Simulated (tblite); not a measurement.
**IPEA1-xTB run of C2H3FI2 (SMILES FC(I)CI)**

What is the energy change on altering one bond length of C2H3FI2 at IPEA1-xTB? The job is set up through a Python script.

The results are computed with tblite 0.8.0.

19 further runs of the same task are left out: 19 set aside as unsound or not needed.

### Step 1. The system as given

The species is C2H3FI2 (8 atoms), meant as a singlet with charge 0. As SMILES, `FC(I)CI`. The coordinates come from a PBE0-D4/def2-TZVP relaxation. This is one conformer, not always the lowest.

Bond lengths: F1–C2 1.364 Å, C2–I3 2.152 Å, C2–C4 1.505 Å, C4–I5 2.126 Å, C2–H6 1.090 Å, C4–H7 1.090 Å, C4–H8 1.087 Å. Some angles: F1–C2–I3 108.6°, F1–C2–C4 108.2°, I3–C2–C4 112.7°, C2–C4–I5 112.1°, F1–C2–H6 108.8°, I3–C2–H6 105.3°, C4–C2–H6 113.1°, C2–C4–H7 108.6°, C2–C4–H8 112.0°, I5–C4–H7 106.2°.

### Step 2. Energy and gradient at IPEA1-xTB

Contents of geom.xyz:

```xyz
8

F     -1.513900    -0.735100     0.810700
C     -0.734900     0.174200     0.156800
I     -0.544500     1.928800     1.388700
C      0.590500    -0.471800    -0.142400
I      1.753300     0.679200    -1.499300
H     -1.259500     0.506600    -0.738400
H      0.409000    -1.429000    -0.632100
H      1.185000    -0.618400     0.756000
```

Contents of xtb_job.py:

```python
import json
import numpy as np
from tblite.interface import Calculator
from tblite.interface import symbols_to_numbers

symbols = list(map(str, np.loadtxt("geom.xyz", skiprows=2, usecols=0, dtype=str, ndmin=1)))
numbers = np.array(symbols_to_numbers(symbols))
positions = np.loadtxt("geom.xyz", skiprows=2, usecols=(1, 2, 3), ndmin=2) / 0.52917721

calc = Calculator("IPEA1-xTB", numbers, positions, charge=0, uhf=0)
calc.set("accuracy", 0.1)
calc.add("spin-polarization", 1.0)
wfn = calc.singlepoint()

print(f"Total energy: {wfn.get('energy'):.8f} Eh")
eps = np.atleast_2d(wfn.get("orbital-energies")) * 27.211386
occ = np.atleast_2d(wfn.get("orbital-occupations"))
filled = occ.sum(axis=0) if eps.shape[0] == 1 else occ[0]
homo = np.nonzero(filled > 0.5)[0].max()
print(f"HOMO {eps[0, homo]:.4f} eV")
if homo + 1 < eps.shape[1]:
    print(f"LUMO {eps[0, homo + 1]:.4f} eV, gap {eps[0, homo + 1] - eps[0, homo]:.4f} eV")
mu = wfn.get("dipole") * 2.541746
print(f"|mu|: {np.linalg.norm(mu):.4f} D, components " + " ".join(f"{c:.4f}" for c in mu))
q = wfn.get("charges")
g = wfn.get("gradient")
print("atom     charge      dE/dx        dE/dy        dE/dz   (Eh/bohr)")
for i, s in enumerate(symbols):
    print(f"{s:<2}{i + 1:<3} {q[i]:9.4f} {g[i, 0]:12.7f} {g[i, 1]:12.7f} {g[i, 2]:12.7f}")
print(f"gradient norm {np.linalg.norm(g):.6f} Eh/bohr")
out = {k: np.asarray(wfn.get(k)).tolist() for k in ("energy", "gradient", "charges", "dipole", "orbital-energies", "orbital-occupations")}
out.update(symbols=symbols, positions=(positions * 0.529177210903).tolist())
json.dump(out, open("results.json", "w"))
```

Launch:

```sh
$ python xtb_job.py
```

Standard output:

```text
------------------------------------------------------------
  cycle        total energy    energy error   density error
------------------------------------------------------------
      1     -19.77885227486  -1.9898106E+01   2.6639714E-01
      2     -19.79961699374  -2.0764719E-02   1.8490883E-01
      3     -19.74086142825   5.8755565E-02   1.1274712E-01
      4     -19.84446315325  -1.0360173E-01   1.0652628E-02
      5     -19.84520191382  -7.3876057E-04   6.8587407E-03
      6     -19.84552096991  -3.1905609E-04   1.5452793E-03
      7     -19.84553926806  -1.8298148E-05   3.1357023E-04
      8     -19.84554023240  -9.6433535E-07   1.0181694E-04
      9     -19.84554027002  -3.7621174E-08   4.0276508E-05
     10     -19.84554028605  -1.6031937E-08   2.0546878E-06
     11     -19.84554028607  -1.8196999E-11   9.2124594E-07
------------------------------------------------------------

 total:                                   0.031 sec
Total energy: -19.84554029 Eh
HOMO -11.1546 eV
LUMO -6.4681 eV, gap 4.6865 eV
|mu|: 1.5261 D, components 0.8918 -0.0772 -1.2359
atom     charge      dE/dx        dE/dy        dE/dz   (Eh/bohr)
F 1     -0.1957    0.0010479   -0.0061912   -0.0010932
C 2      0.1051   -0.0068880   -0.0049599    0.0061983
I 3     -0.0120   -0.0032747    0.0072997    0.0035286
C 4     -0.0212    0.0061218    0.0069804   -0.0047133
I 5     -0.0179    0.0017386   -0.0094995    0.0004819
H 6      0.0577   -0.0006900    0.0060956   -0.0021420
H 7      0.0409   -0.0016813   -0.0008495   -0.0036046
H 8      0.0432    0.0036257    0.0011244    0.0013443
gradient norm 0.022460 Eh/bohr
```

It took 0.59 s on 1 thread of Intel Xeon at 2.50GHz (Skylake/Cascade Lake), shared host.

### Step 3. The distorted shape

Contents of input.xyz:

```xyz
8

F     -1.692259    -0.691118     0.541167
C     -0.913259     0.218182    -0.112733
I     -0.722859     1.972782     1.119167
C      0.412141    -0.427818    -0.411933
I      1.574941     0.723182    -1.768833
H     -1.437859     0.550582    -1.007933
H      0.230641    -1.385018    -0.901633
H      1.185000    -0.618400     0.756000
```

Contents of run.py:

```python
import json
import numpy as np
from tblite.interface import Calculator
from tblite.interface import symbols_to_numbers

symbols = list(map(str, np.loadtxt("input.xyz", skiprows=2, usecols=0, dtype=str, ndmin=1)))
numbers = np.array(symbols_to_numbers(symbols))
positions = np.loadtxt("input.xyz", skiprows=2, usecols=(1, 2, 3), ndmin=2) / 0.52917721

calc = Calculator("IPEA1-xTB", numbers, positions, charge=0, uhf=0)
calc.set("accuracy", 0.1)
calc.add("spin-polarization", 1.0)
sp = calc.singlepoint()

print(f"total energy: {sp.get('energy'):.8f} Eh")
eps = np.atleast_2d(sp.get("orbital-energies")) * 27.211386
occ = np.atleast_2d(sp.get("orbital-occupations"))
filled = occ.sum(axis=0) if eps.shape[0] == 1 else occ[0]
homo = np.nonzero(filled > 0.5)[0].max()
print("  MO   occupation   energy/eV")
for i in range(max(0, homo - 4), min(eps.shape[1], homo + 5)):
    print(f"{i + 1:4d} {filled[i]:10.4f} {eps[0, i]:12.4f}")
mu = sp.get("dipole") * 2.541746
print(f"dipole: {np.linalg.norm(mu):.4f} D, components " + " ".join(f"{c:.4f}" for c in mu))
q = sp.get("charges")
g = sp.get("gradient")
print("atom     charge      dE/dx        dE/dy        dE/dz   (Eh/bohr)")
for i, s in enumerate(symbols):
    print(f"{s:<2}{i + 1:<3} {q[i]:9.4f} {g[i, 0]:12.7f} {g[i, 1]:12.7f} {g[i, 2]:12.7f}")
print(f"gradient norm {np.linalg.norm(g):.6f} Eh/bohr")
out = {k: np.asarray(sp.get(k)).tolist() for k in ("energy", "gradient", "charges", "dipole", "orbital-energies", "orbital-occupations")}
out.update(symbols=symbols, positions=(positions * 0.529177210903).tolist())
json.dump(out, open("results.json", "w"))
```

Launch:

```sh
$ python run.py
```

Standard output:

```text
------------------------------------------------------------
  cycle        total energy    energy error   density error
------------------------------------------------------------
      1     -19.72643862432  -1.9822830E+01   2.5761427E-01
      2     -19.74705572430  -2.0617100E-02   1.8230297E-01
      3     -19.69548926950   5.1566455E-02   1.0804081E-01
      4     -19.79248863986  -9.6999370E-02   1.0581236E-02
      5     -19.79306058051  -5.7194065E-04   8.1061205E-03
      6     -19.79355419766  -4.9361715E-04   1.6027643E-03
      7     -19.79357435988  -2.0162217E-05   3.1300878E-04
      8     -19.79357533844  -9.7855641E-07   9.2949314E-05
      9     -19.79357535740  -1.8963391E-08   3.0309383E-05
     10     -19.79357536661  -9.2098738E-09   1.9934377E-06
------------------------------------------------------------

 total:                                   0.036 sec
total energy: -19.79357537 Eh
  MO   occupation   energy/eV
  12     1.0000     -12.7597
  13     1.0000     -11.6163
  14     1.0000     -11.4088
  15     1.0000     -11.3059
  16     1.0000     -11.1980
  17     0.0000      -6.5991
  18     0.0000      -6.1387
  19     0.0000      -4.8700
  20     0.0000      -2.9029
dipole: 1.7213 D, components 0.7245 0.0648 -1.5601
atom     charge      dE/dx        dE/dy        dE/dz   (Eh/bohr)
F 1     -0.1954    0.0013674   -0.0068933   -0.0005142
C 2      0.1049   -0.0146217   -0.0010486   -0.0017230
I 3     -0.0106   -0.0024884    0.0067038    0.0036248
C 4     -0.0098   -0.0518852    0.0168118   -0.0889924
I 5     -0.0122    0.0028282   -0.0072678   -0.0030023
H 6      0.0618   -0.0023130    0.0065281   -0.0013172
H 7      0.0386   -0.0066113   -0.0012534   -0.0112744
H 8      0.0228    0.0737240   -0.0135807    0.1031987
gradient norm 0.166696 Eh/bohr
```

Run time: 0.42 s. Hardware: 1 thread of Intel Xeon at 2.50GHz (Skylake/Cascade Lake), shared host.

### Step 4. Results

Level: IPEA1-xTB.

| quantity | value |
| --- | --- |
| first shape: total energy | -19.84554 Eh |
| first shape: dipole moment | 1.53 D |
| first shape: HOMO energy | -11.15 eV |
| first shape: LUMO energy | -6.47 eV |
| first shape: HOMO–LUMO gap | 4.69 eV |
| first shape: largest force on an atom | 0.540 eV/Å |
| distorted shape: total energy | -19.79358 Eh |
| distorted shape: dipole moment | 1.72 D |
| distorted shape: HOMO energy | -11.20 eV |
| distorted shape: LUMO energy | -6.60 eV |
| distorted shape: HOMO–LUMO gap | 4.60 eV |
| distorted shape: largest force on an atom | 6.559 eV/Å |
| energy change with the C4–H8 bond stretched from 1.087 to 1.413 Å | 1.414 eV |

What this shows: With the C4–H8 bond stretched from 1.087 to 1.413 Å the energy rises by 1.41 eV (33 kcal/mol). The first shape isn't relaxed at this level, so the change isn't measured from a minimum. The largest force (first shape) is 0.54 eV/Å: the shape isn't a stationary point for this species at this level. Mulliken charges (distorted shape) run from -0.20 on F1 to +0.10 on C2.
